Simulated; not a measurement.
# InAg2: a trial structure relaxed

Aim: relax InAg2 from this start, AlB2 type (P6/mmm, No. 191), and see where it ends.

Computed with an electronic-structure code (DFT PBE, scalar-relativistic, plane waves, PAW, unless a step's input says otherwise).

## Step 1: Starting point

The structure is hexagonal, space group P6/mmm (No. 191). The conventional cell has a = 3.989 Å, b = 3.989 Å, c = 4.307 Å, α = 90.00°, β = 90.00°, γ = 120.00°. In (site symmetry 6/mmm) has 12 Ag at 3.15 Å as nearest neighbours. Around Ag (site symmetry -6m2) lie 3 Ag at 2.30 Å.

As a file:

```cif
data_structure
_symmetry_space_group_name_H-M 'P 1'
_symmetry_Int_Tables_number 1
_cell_length_a 3.9894
_cell_length_b 3.9894
_cell_length_c 4.3075
_cell_angle_alpha 90.000
_cell_angle_beta 90.000
_cell_angle_gamma 120.000
_cell_volume 59.37
loop_
_atom_site_label
_atom_site_type_symbol
_atom_site_fract_x
_atom_site_fract_y
_atom_site_fract_z
_atom_site_occupancy
In1 In 0.00000 0.00000 0.00000 1
Ag1 Ag 0.33333 0.66667 0.50000 1
Ag2 Ag 0.66667 0.33333 0.50000 1
```

This is candidate A: AlB2 type (P6/mmm, No. 191).

## Step 2: A first look at the start (candidate A)

Contents of input.yaml:

```yaml
crystal:
  lattice:
    - [3.9893887906, 0.0, 0.0]
    - [-1.9946943953, 3.4549120382, 0.0]
    - [0.0, 0.0, 4.3074795912]
  atoms:
    - { symbol: In, position: [0.0, 0.0, 0.0] }
    - { symbol: Ag, position: [0.3333333333, 0.6666666667, 0.5] }
    - { symbol: Ag, position: [0.6666666667, 0.3333333333, 0.5] }
basis:
  ecutwfc: 420
kpoints:
  mp_grid: { grid: [6, 6, 4] }
hamiltonian:
  xc: pbe
scf:
  occupations: { method: gaussian, width: 0.1 }
  lower_state_search: "off"
output:
  forces: true
  stress: true
  eigenvalues: true
```

Run with:

```sh
$ dft run input.yaml --threads 1 --pin off --max-ram 2560MiB --backend cpu --events-out ev --progress --plain --runs-dir out
```

What it wrote, shortened:

```text
Warning: RAYON_NUM_THREADS=1 ignored (pool sized by the plan → 1); use --threads N
[...]
Pseudopotentials: kind: paw
Pseudopotential: In, paw, valence charge 13, recommended cutoff 420 eV (normal), In.paw
Pseudopotential: Ag, paw, valence charge 19, recommended cutoff 420 eV (normal), Ag.paw
Functional definition: PBE
[...]
Crystal: 3 atoms, lattice volume = 59.370 Å³
Basis set: ecut = 420 eV, 1155 PW (Γ), exchange–correlation on 54×54×60 points (8 copies of the dense FFT grid, shifted against one another)
Bands: 31, of which v1, the nominal top of the filled ones, is band 26 counted from 1 (25 counted from 0)
Symmetry: 24 space group operations
Space group: P6/mmm (ITA 191), of the structure as read, at distance tolerance 3.9e-5 Å
[...]
SCF iter   6: F=-20776.198432 eV  HF=-20776.198432 eV  |F-HF|=3.03e-8  |Δ(HF+E_count)|=   5.42e-9  Δρ=1.13e-5  dr2=9.23e-8  ethr=1.96e-10  ⟨swp⟩=7.3  Hψ=2644  notcnv=0
[...]
SCF converged after 6 iterations
Free energy (F): -20776.198432 eV
[...]
E sigma→0 (E₀):  -20776.195374 eV
Entropy (-TS):   -0.006115 eV (-2.038 meV/atom)
Fermi energy:    14.726644 eV
[...]
--- Forces (eV/Å), atoms counted from 1 ---
  atom   1  In     0.00000000    -0.00000000     0.00000000
  atom   2  Ag     0.00000000    -0.00000000     0.00000000
  atom   3  Ag     0.00000000     0.00000000     0.00000000
[...]
--- Stress (GPa, compression-positive) ---
       43.109323       0.000000       0.000000
        0.000000      43.109323       0.000000
        0.000000       0.000000       0.319351
  P = ⅓ Tr σ = 28.8460 GPa (288.460 kbar)
--- Band table (eV; the first three rows and the last of 21) ---
[...]
```

Wall time 1.8 s (1 thread of Arm Neoverse V2, shared host); peak memory 0.32 GiB.

The probe gives pressure 28.8 GPa, largest force 0.00 eV/Å, gap on this mesh none (metal). With stress or forces this large, a rough relaxation on a coarse mesh goes ahead of the careful one.

## Step 3: Coarse relaxation (candidate A)

Changes to input.yaml since step 2:

```diff
@@ -22 +22,6 @@
   eigenvalues: true
+relax:
+  adjacent_minimum: "off"
+  f_tol: 0.04
+  max_steps: 70
+  cell: { stress_tol: 0.4 }
```

Run with:

```sh
$ dft run input.yaml --threads 1 --pin off --max-ram 2560MiB --backend cpu --events-out ev --progress --plain --runs-dir out
```

What it wrote:

```text
Warning: RAYON_NUM_THREADS=1 ignored (pool sized by the plan → 1); use --threads N
Engine: dft, aarch64-unknown-linux-gnu
[... 4 set-up lines as earlier in the session ...]
  parameter kappa = 0.804
  parameter beta = 0.06672455060314922
  exchange = pbe_x(kappa = kappa, mu = beta*pi^2/3)
  correlation = pbe_c(beta = beta)
Crystal: 3 atoms, lattice volume = 59.370 Å³
Basis set: ecut = 420 eV, 1155 PW (Γ), exchange–correlation on 54×54×60 points (8 copies of the dense FFT grid, shifted against one another)
Bands: 31, of which v1, the nominal top of the filled ones, is band 26 counted from 1 (25 counted from 0)
[... 2 set-up lines as earlier in the session ...]
k-points: 21 of 144
Non-local potential: In, projectors of the file, l = 0: 2, l = 1: 2, l = 2: 2, l = 3: 2
Non-local potential: Ag, projectors of the file, l = 0: 3, l = 1: 2, l = 2: 2, l = 3: 1
PAW form: soft (Blöchl's): semilocal exchange-correlation on the pseudo side does not see the compensation charge
PAW one-centre angular grid: In, 590 points (default); XC on 64 Gauss nodes
PAW one-centre angular grid: Ag, 590 points (default); XC on 64 Gauss nodes
Initial density: superposition of atomic densities (neutral atoms: chi_scale 0, normalization atom), corrected by the library's trained network
Initial wavefunctions: pseudopotential atomic-orbital guess
Functional: x = pbe(κ = 0.804, μ = 0.2195149727645171), c = pbe(β = 0.06672455060314922)
SCF iter   1: F=—  HF=-20776.197170 eV  |F-HF|=—  |Δ(HF+E_count)|=         —  Δρ=2.91e-3  dr2=4.52e-3  ethr=1.77e-3  ⟨swp⟩=6.0  Hψ=2444  notcnv=0
preconditioner: auto → Resta (q_TF=auto, 2.660 Å⁻¹)  ε∞=6.1  [insulator: Δε(μ)=0.118 eV  Ē_g=12.604 eV  σ=0.100 eV  W_gap=0.53  n_scr=20 (ndim 8)  ℏωp=28.5 eV  f_vac=0.000  D(μ)=1.05/eV (n_scr^D=2)  ε∞_Penn≈6.1]
SCF iter   2: F=—  HF=-20776.198549 eV  |F-HF|=—  |Δ(HF+E_count)|=   1.38e-3  Δρ=1.63e-3  dr2=1.04e-3  ethr=8.86e-6  ⟨swp⟩=2.0  Hψ=1065  notcnv=0
preconditioner: auto → Kerker (q_TF=auto, 2.660 Å⁻¹)  [metal: Δε(μ)=0.100 eV  Ē_g=12.607 eV  σ=0.100 eV  W_gap=0.46  n_scr=20 (ndim 8)  ℏωp=28.5 eV  f_vac=0.000  D(μ)=1.15/eV (n_scr^D=8)]
SCF iter   3: F=—  HF=-20776.198485 eV  |F-HF|=—  |Δ(HF+E_count)|=   6.45e-5  Δρ=3.76e-4  dr2=7.53e-5  ethr=2.04e-6  ⟨swp⟩=2.3  Hψ=867  notcnv=0
SCF iter   4: F=—  HF=-20776.198431 eV  |F-HF|=—  |Δ(HF+E_count)|=   5.36e-5  Δρ=1.03e-4  dr2=7.12e-6  ethr=1.48e-7  ⟨swp⟩=1.9  Hψ=679  notcnv=0
SCF iter   5: F=—  HF=-20776.198432 eV  |F-HF|=—  |Δ(HF+E_count)|=   5.78e-7  Δρ=3.14e-5  dr2=4.70e-7  ethr=1.40e-8  ⟨swp⟩=2.0  Hψ=989  notcnv=0
SCF iter   6: F=-20776.198432 eV  HF=-20776.198432 eV  |F-HF|=3.03e-8  |Δ(HF+E_count)|=   5.42e-9  Δρ=1.13e-5  dr2=9.23e-8  ethr=1.96e-10  ⟨swp⟩=7.3  Hψ=2644  notcnv=0
SCF 1 converged in 6 iterations: F = -20776.198432 eV  dr2 = 9.23e-8
relax step   1: F+E_penalty+E_count = -20776.19843163 eV  Δ(F+E_penalty+E_count) = +0.000e0 eV  max|allowed force component| = 1.665e-16 eV/Å  Δτ_max = 0.0000 Å  P = +28.846 GPa  Ω = 59.370 Å³  (6 SCF iters, dr2 threshold 1.00e-7 eV, accepted)
Crystal: 3 atoms, lattice volume = 65.173 Å³
Basis set: ecut = 420 eV, 1221 PW (Γ), exchange–correlation on 54×54×60 points (8 copies of the dense FFT grid, shifted against one another)
Initial density: handed on by an earlier stage of this run
Initial wavefunctions: those handed on with the density
iter 1 solved again at ethr=8.04e-5 eV; its pass at ethr=3.10e-3 eV (dr2=4.10e-2 eV) is discarded
SCF iter   1: F=—  HF=-20777.374085 eV  |F-HF|=—  |Δ(HF+E_count)|=         —  Δρ=5.82e-3  dr2=4.15e-2  ethr=8.04e-5  ⟨swp⟩=1.0  Hψ=3576  notcnv=0
preconditioner: auto → Resta (q_TF=auto, 2.619 Å⁻¹)  ε∞=6.1  [insulator: Δε(μ)=0.215 eV  Ē_g=12.048 eV  σ=0.100 eV  W_gap=0.72  n_scr=20 (ndim 8)  ℏωp=27.2 eV  f_vac=0.000  D(μ)=0.90/eV (n_scr^D=2)  ε∞_Penn≈6.1]
SCF iter   2: F=—  HF=-20777.364169 eV  |F-HF|=—  |Δ(HF+E_count)|=   9.92e-3  Δρ=2.92e-3  dr2=6.31e-3  ethr=8.04e-5  ⟨swp⟩=2.1  Hψ=870  notcnv=0
SCF iter   3: F=—  HF=-20777.362473 eV  |F-HF|=—  |Δ(HF+E_count)|=   1.70e-3  Δρ=1.06e-3  dr2=1.14e-3  ethr=1.24e-5  ⟨swp⟩=1.4  Hψ=670  notcnv=0
SCF iter   4: F=—  HF=-20777.362204 eV  |F-HF|=—  |Δ(HF+E_count)|=   2.69e-4  Δρ=2.33e-4  dr2=2.63e-5  ethr=2.24e-6  ⟨swp⟩=2.0  Hψ=838  notcnv=0
SCF iter   5: F=—  HF=-20777.362221 eV  |F-HF|=—  |Δ(HF+E_count)|=   1.68e-5  Δρ=7.02e-5  dr2=2.75e-6  ethr=5.16e-8  ⟨swp⟩=2.0  Hψ=977  notcnv=0
SCF iter   6: F=-20777.362221 eV  HF=-20777.362221 eV  |F-HF|=2.00e-8  |Δ(HF+E_count)|=   1.54e-7  Δρ=1.28e-5  dr2=9.57e-8  ethr=5.88e-10  ⟨swp⟩=7.1  Hψ=2840  notcnv=0
SCF 2 converged in 6 iterations: F = -20777.362221 eV  dr2 = 9.57e-8
relax step   2: F+E_penalty+E_count = -20777.36222064 eV  Δ(F+E_penalty+E_count) = -1.164e0 eV  max|allowed force component| = 7.710e-17 eV/Å  Δτ_max = 0.0000 Å  P = +12.893 GPa  Ω = 65.173 Å³  energy of the carried Pulay correction = -2.570e-3 eV  (6 SCF iters, dr2 threshold 3.00e-7 eV, accepted)
Crystal: 3 atoms, lattice volume = 68.039 Å³
Basis set: ecut = 420 eV, 1327 PW (Γ), exchange–correlation on 54×54×60 points (8 copies of the dense FFT grid, shifted against one another)
iter 1 solved again at ethr=1.61e-5 eV; its pass at ethr=3.10e-3 eV (dr2=8.19e-3 eV) is discarded
SCF iter   1: F=—  HF=-20777.985152 eV  |F-HF|=—  |Δ(HF+E_count)|=         —  Δρ=3.25e-3  dr2=8.26e-3  ethr=1.61e-5  ⟨swp⟩=2.1  Hψ=3764  notcnv=0
preconditioner: auto → Kerker (q_TF=auto, 2.600 Å⁻¹)  [metal: Δε(μ)=0.068 eV  Ē_g=11.694 eV  σ=0.100 eV  W_gap=0.35  n_scr=20 (ndim 8)  ℏωp=26.6 eV  f_vac=0.000  D(μ)=1.66/eV (n_scr^D=8)]
SCF iter   2: F=—  HF=-20777.983693 eV  |F-HF|=—  |Δ(HF+E_count)|=   1.46e-3  Δρ=1.82e-3  dr2=2.05e-3  ethr=1.61e-5  ⟨swp⟩=1.6  Hψ=770  notcnv=0
SCF iter   3: F=—  HF=-20777.983374 eV  |F-HF|=—  |Δ(HF+E_count)|=   3.20e-4  Δρ=5.30e-4  dr2=2.72e-4  ethr=4.02e-6  ⟨swp⟩=1.5  Hψ=664  notcnv=0
SCF iter   4: F=—  HF=-20777.983368 eV  |F-HF|=—  |Δ(HF+E_count)|=   5.89e-6  Δρ=1.64e-4  dr2=2.74e-5  ethr=5.33e-7  ⟨swp⟩=2.0  Hψ=872  notcnv=0
SCF iter   5: F=—  HF=-20777.983366 eV  |F-HF|=—  |Δ(HF+E_count)|=   1.75e-6  Δρ=5.98e-5  dr2=3.48e-6  ethr=5.38e-8  ⟨swp⟩=2.1  Hψ=937  notcnv=0
SCF iter   6: F=—  HF=-20777.983365 eV  |F-HF|=—  |Δ(HF+E_count)|=   6.99e-7  Δρ=1.79e-5  dr2=3.90e-7  ethr=6.82e-9  ⟨swp⟩=2.1  Hψ=964  notcnv=0
SCF iter   7: F=-20777.983365 eV  HF=-20777.983365 eV  |F-HF|=3.48e-8  |Δ(HF+E_count)|=   6.96e-8  Δρ=8.70e-6  dr2=6.36e-8  ethr=5.88e-10  ⟨swp⟩=4.5  Hψ=2246  notcnv=0
SCF 3 converged in 7 iterations: F = -20777.983365 eV  dr2 = 6.36e-8
relax step   3: F+E_penalty+E_count = -20777.98336522 eV  Δ(F+E_penalty+E_count) = -6.211e-1 eV  max|allowed force component| = 3.701e-17 eV/Å  Δτ_max = 0.0000 Å  P = +4.640 GPa  Ω = 68.039 Å³  energy of the carried Pulay correction = -3.898e-3 eV  (7 SCF iters, dr2 threshold 3.00e-7 eV, accepted)
[... from here on, the SCF cycles and remarks between the steps are left out ...]
relax step   4: F+E_penalty+E_count = -20778.22780695 eV  Δ(F+E_penalty+E_count) = -2.444e-1 eV  max|allowed force component| = 7.614e-18 eV/Å  Δτ_max = 0.0000 Å  P = +0.899 GPa  Ω = 68.437 Å³  energy of the carried Pulay correction = -4.206e-3 eV  (6 SCF iters, dr2 threshold 3.00e-7 eV, accepted)
relax step   5: F+E_penalty+E_count = -20778.38321726 eV  Δ(F+E_penalty+E_count) = -1.554e-1 eV  max|allowed force component| = 8.095e-18 eV/Å  Δτ_max = 0.0000 Å  P = -0.676 GPa  Ω = 67.033 Å³  energy of the carried Pulay correction = -3.786e-3 eV  (6 SCF iters, dr2 threshold 3.00e-7 eV, accepted)
relax step   6: F+E_penalty+E_count = -20778.52237079 eV  Δ(F+E_penalty+E_count) = -1.392e-1 eV  max|allowed force component| = 1.773e-17 eV/Å  Δτ_max = 0.0000 Å  P = -1.581 GPa  Ω = 64.580 Å³  energy of the carried Pulay correction = -2.905e-3 eV  (7 SCF iters, dr2 threshold 3.00e-7 eV, accepted)
relax step   7: F+E_penalty+E_count = -20778.73352866 eV  Δ(F+E_penalty+E_count) = -2.112e-1 eV  max|allowed force component| = 7.247e-17 eV/Å  Δτ_max = 0.0000 Å  P = -1.355 GPa  Ω = 61.734 Å³  energy of the carried Pulay correction = -1.808e-3 eV  (6 SCF iters, dr2 threshold 3.00e-7 eV, accepted)
relax step   8: F+E_penalty+E_count = -20778.83581288 eV  Δ(F+E_penalty+E_count) = -1.023e-1 eV  max|allowed force component| = 7.093e-17 eV/Å  Δτ_max = 0.0000 Å  P = +0.840 GPa  Ω = 58.558 Å³  energy of the carried Pulay correction = -4.969e-4 eV  (6 SCF iters, dr2 threshold 3.00e-7 eV, accepted)
relax step   9: F+E_penalty+E_count = -20778.83815901 eV  Δ(F+E_penalty+E_count) = -2.346e-3 eV  max|allowed force component| = 1.850e-17 eV/Å  Δτ_max = 0.0000 Å  P = +0.666 GPa  Ω = 58.510 Å³  energy of the carried Pulay correction = -4.891e-4 eV  (5 SCF iters, dr2 threshold 3.00e-7 eV, accepted)
relax step  10: F+E_penalty+E_count = -20778.83888830 eV  Δ(F+E_penalty+E_count) = -7.293e-4 eV  max|allowed force component| = 3.701e-17 eV/Å  Δτ_max = 0.0000 Å  P = -0.107 GPa  Ω = 58.908 Å³  energy of the carried Pulay correction = -6.771e-4 eV  (5 SCF iters, dr2 threshold 3.00e-7 eV, accepted)
relax step  11: F+E_penalty+E_count = -20778.91997021 eV  Δ(F+E_penalty+E_count) = -8.108e-2 eV  max|allowed force component| = 2.776e-17 eV/Å  Δτ_max = 0.0000 Å  P = +2.438 GPa  Ω = 58.908 Å³  stress off target by 3.70e0 GPa  SCF on the basis re-selected at this cell (its energy is not comparable with the rows above)  (7 SCF iters)
relax step  12: F+E_penalty+E_count = -20778.95030639 eV  Δ(F+E_penalty+E_count) = -3.034e-2 eV  max|allowed force component| = 2.641e-17 eV/Å  Δτ_max = 0.0000 Å  P = +1.257 GPa  Ω = 59.867 Å³  energy of the carried Pulay correction = -3.854e-4 eV  (5 SCF iters, dr2 threshold 3.00e-7 eV, accepted)
relax step  13: F+E_penalty+E_count = -20778.95670210 eV  Δ(F+E_penalty+E_count) = -6.396e-3 eV  max|allowed force component| = 2.313e-18 eV/Å  Δτ_max = 0.0000 Å  P = +0.070 GPa  Ω = 60.904 Å³  energy of the carried Pulay correction = -7.865e-4 eV  (5 SCF iters, dr2 threshold 3.00e-7 eV, accepted)
relax step  14: F+E_penalty+E_count = -20778.95724294 eV  Δ(F+E_penalty+E_count) = -5.408e-4 eV  max|allowed force component| = 7.999e-18 eV/Å  Δτ_max = 0.0000 Å  P = -0.079 GPa  Ω = 61.049 Å³  energy of the carried Pulay correction = -8.352e-4 eV  (4 SCF iters, dr2 threshold 3.00e-7 eV, accepted)
Basis set: ecut = 420 eV, 1179 PW (Γ), exchange–correlation on 72×72×40 points (8 copies of the dense FFT grid, shifted against one another)
iter 1 solved again at ethr=5.85e-9 eV; its pass at ethr=3.10e-3 eV (dr2=2.98e-6 eV) is discarded
SCF iter   1: F=—  HF=-20778.957919 eV  |F-HF|=—  |Δ(HF+E_count)|=         —  Δρ=1.34e-4  dr2=1.44e-6  ethr=5.85e-9  ⟨swp⟩=4.0  Hψ=4259  notcnv=0
preconditioner: auto → Resta (q_TF=auto, 2.648 Å⁻¹)  ε∞=6.4  [insulator: Δε(μ)=0.218 eV  Ē_g=12.145 eV  σ=0.100 eV  W_gap=0.71  n_scr=26 (ndim 8)  ℏωp=28.1 eV  f_vac=0.000  D(μ)=0.94/eV (n_scr^D=6)  ε∞_Penn≈6.4]
SCF iter   2: F=—  HF=-20778.957903 eV  |F-HF|=—  |Δ(HF+E_count)|=   1.62e-5  Δρ=6.58e-5  dr2=3.10e-7  ethr=2.82e-9  ⟨swp⟩=2.7  Hψ=1204  notcnv=0
SCF iter   3: F=—  HF=-20778.957908 eV  |F-HF|=—  |Δ(HF+E_count)|=   4.85e-6  Δρ=1.48e-5  dr2=2.35e-8  ethr=6.07e-10  ⟨swp⟩=2.3  Hψ=1037  notcnv=0
SCF iter   4: F=-20778.957908 eV  HF=-20778.957908 eV  |F-HF|=6.69e-10  |Δ(HF+E_count)|=   2.10e-7  Δρ=1.86e-6  dr2=1.22e-9  ethr=3.76e-12  ⟨swp⟩=3.4  Hψ=2814  notcnv=0
SCF 15 converged in 4 iterations: F = -20778.957908 eV  dr2 = 1.22e-9
relax step  15: F+E_penalty+E_count = -20778.95790782 eV  Δ(F+E_penalty+E_count) = -6.649e-4 eV  max|allowed force component| = 8.192e-18 eV/Å  Δτ_max = 0.0000 Å  P = -0.091 GPa  Ω = 61.049 Å³  stress off target by 1.56e-1 GPa  SCF on the basis re-selected at this cell (its energy is not comparable with the rows above)  (4 SCF iters)
basis re-selected at this cell: Δ(F+E_penalty+E_count) = -6.649e-4 eV, ΔP = -0.011 GPa vs the last step (what re-selecting the basis moved, of the pressure what is left beyond the Pulay correction that the steps carried, after the strain that the cell walked since its last selection, with what the two solves' SCF thresholds leave and, on support functions, any second-order correction that the steps lacked; it is no measure of the basis error at this ecutwfc). The dense FFT grid was sized anew with the basis: this SCF ran on 36×36×20 points, the steps before it on 32×32×24, so part of this shift can come from that change (see relax.cell in the input reference). This SCF's stress stands 1.56e-1 GPa from its target on what of the cell is left free (relax.cell.stress_tol is 4.00e-1 GPa) and its largest allowed force component is 8.19e-18 eV/Å (relax.f_tol is 4.00e-2 eV/Å): within both
SCF converged after 4 iterations
Free energy (F): -20778.957908 eV
Harris-Foulkes:  -20778.957908 eV  (|F-HF|=6.69e-10)
Internal energy: -20778.953216 eV  (E = F + TS)
E sigma→0 (E₀):  -20778.955562 eV
Entropy (-TS):   -0.004692 eV (-1.564 meV/atom)
Fermi energy:    14.325573 eV
--- Per-component energies (eV) ---
  E_band       = -570.333498
  E_kinetic    = 1296.419023
  E_local      = -6084.775571  (includes V_loc(G=0)·N_el)
  E_nonlocal   = 527.036562
  E_hartree    = 2692.739133
  E_xc         = -584.786627
  E_vxc        = -568.660652  (∫ρ·V_xc dr)
  E_paw        = -11958.517997  (= ΣΔE_a)
  E_vpaw       = -1125.830797  (= ΣTr[D̂ρ^β])
  E_aug_tail   = 0.000656  (compensation charges beyond the density's cutoff)
  E_ewald      = -6667.068397
  E_smearing   = -0.004692  (= −TS)
  E_closure    = 0.000000  (closes the sum)
  Σ components = -20778.957908   (vs F -20778.957908, Δ=0.00e0)
--- Forces (eV/Å), atoms counted from 1 ---
  atom   1  In     0.00000000     0.00000000     0.00000000
  atom   2  Ag    -0.00000000     0.00000000     0.00000000
  atom   3  Ag     0.00000000    -0.00000000     0.00000000
  max |Σ_I F_I| component: 5.78e-19 eV/Å
--- Stress (GPa, compression-positive) ---
       -0.058202      -0.000000       0.000000
       -0.000000      -0.058202       0.000000
        0.000000       0.000000      -0.155743
  P = ⅓ Tr σ = -0.0907 GPa (-0.907 kbar)
--- Band table (eV; the first three rows and the last of 21) ---
  k-point 0: bands = ["-77.9940", "-77.9812", "-41.5176", "-41.5176", "-41.4378", "-41.4378", "-41.4325", "-41.4183", "-0.8068", "-0.3964", "-0.3964", "-0.2279", "-0.2279", "5.3163", "8.4607", "9.0065", "9.0065", "9.0493", "9.2646", "9.2646", "9.8630", "9.8630", "10.4435", "10.4435", "14.5026", "15.8817", "15.8817", "16.5724", "16.5724", "17.8575", "22.5502"]
  k-point 1: bands = ["-77.9921", "-77.9794", "-41.5149", "-41.5149", "-41.4636", "-41.4483", "-41.4355", "-41.4355", "-0.4411", "-0.3984", "-0.3984", "-0.3786", "-0.3786", "6.3944", "9.0950", "9.1532", "9.1532", "9.2693", "9.2693", "9.4849", "9.4849", "9.9793", "10.0803", "10.0803", "15.3161", "16.8957", "16.8957", "16.9283", "17.9762", "17.9762", "18.4125"]
  k-point 2: bands = ["-77.9902", "-77.9775", "-41.5121", "-41.5121", "-41.4944", "-41.4781", "-41.4331", "-41.4331", "-0.5604", "-0.5604", "-0.3609", "-0.3609", "-0.0720", "8.2780", "8.7807", "8.7807", "9.4659", "9.4659", "9.5694", "9.5694", "9.7058", "9.7058", "10.1007", "11.0608", "12.4105", "18.4661", "18.7317", "18.7317", "19.0355", "19.8511", "20.0125"]
  k-point 20: bands = ["-77.9839", "-77.9839", "-41.5198", "-41.4863", "-41.4863", "-41.4727", "-41.4727", "-41.4254", "-0.5627", "-0.5627", "-0.3438", "-0.3438", "-0.0649", "7.9819", "8.4821", "8.9045", "8.9045", "9.1910", "9.1910", "9.9363", "10.6120", "10.6120", "10.7732", "12.3968", "13.3204", "14.8960", "14.8960", "15.5470", "15.5470", "22.2056", "22.2056"]
--- Relaxed structure (13 steps of the walk, 13 accepted, 2 SCFs on fresh bases) ---
  F+E_penalty+E_count = -20778.95790782 eV   max|allowed force component| = 8.192e-18 eV/Å   (the final SCF, on the basis selected at the relaxed cell)
  cell:  # Å, volume = 61.0486 Å³
    - [4.871805553849205, -1.3130060510182586e-33, 0.0]
    - [-2.4359027769246024, 4.219107371931528, 0.0]
    - [0.0, 0.0, 2.970057717474132]
  atoms:
    - { symbol: In, position: [1.7051311148163255e-34, 1.7071810770994663e-34, 0.0] }
    - { symbol: Ag, position: [0.3333333333333333, 0.6666666666666666, 0.5] }
    - { symbol: Ag, position: [0.6666666666666666, 0.3333333333333333, 0.5] }
```

It took 31 s on 1 thread of Arm Neoverse V2, shared host; peak memory 0.34 GiB.

The steps of the relaxation:

| step | energy from step 1 (eV/cell) | largest force component (eV/Å) | pressure (GPa) | volume (Å³) |
| --- | --- | --- | --- | --- |
| 1 | 0.0000 | 0.0000 | 28.85 | 59.37 |
| 2 | -1.1638 | 0.0000 | 12.89 | 65.17 |
| 3 | -1.7849 | 0.0000 | 4.64 | 68.04 |
| 4 | -2.0294 | 0.0000 | 0.90 | 68.44 |
| 5 | -2.1848 | 0.0000 | -0.68 | 67.03 |
| 6 | -2.3239 | 0.0000 | -1.58 | 64.58 |
| 7 | -2.5351 | 0.0000 | -1.35 | 61.73 |
| 8 | -2.6374 | 0.0000 | 0.84 | 58.56 |
| 9 | -2.6397 | 0.0000 | 0.67 | 58.51 |
| 10 | -2.6405 | 0.0000 | -0.11 | 58.91 |
| 11 | -2.7215 | 0.0000 | 2.44 | 58.91 |
| 12 | -2.7519 | 0.0000 | 1.26 | 59.87 |
| 13 | -2.7583 | 0.0000 | 0.07 | 60.90 |
| 14 | -2.7588 | 0.0000 | -0.08 | 61.05 |
| 15 | -2.7595 | 0.0000 | -0.09 | 61.05 |

Step 1 is the start. Steps 11, 15 each repeat the geometry before them on a plane-wave basis chosen anew, so the energy can jump there without any move.

|  | before | after | change |
| --- | --- | --- | --- |
| a (Å) | 3.989 | 4.872 | +22.1 % |
| b (Å) | 3.989 | 4.872 | +22.1 % |
| c (Å) | 4.307 | 2.970 | -31.0 % |
| volume (Å³/atom) | 19.79 | 20.35 | +2.8 % |
| shortest distance (Å) | 2.303 | 2.813 | +22.1 % |
| space group (0.01 Å) | P6/mmm | P6/mmm | same |

The run keeps the 24 symmetry operations of the start, so it could not have lowered the symmetry.

(Continued in part 2 of 4.)
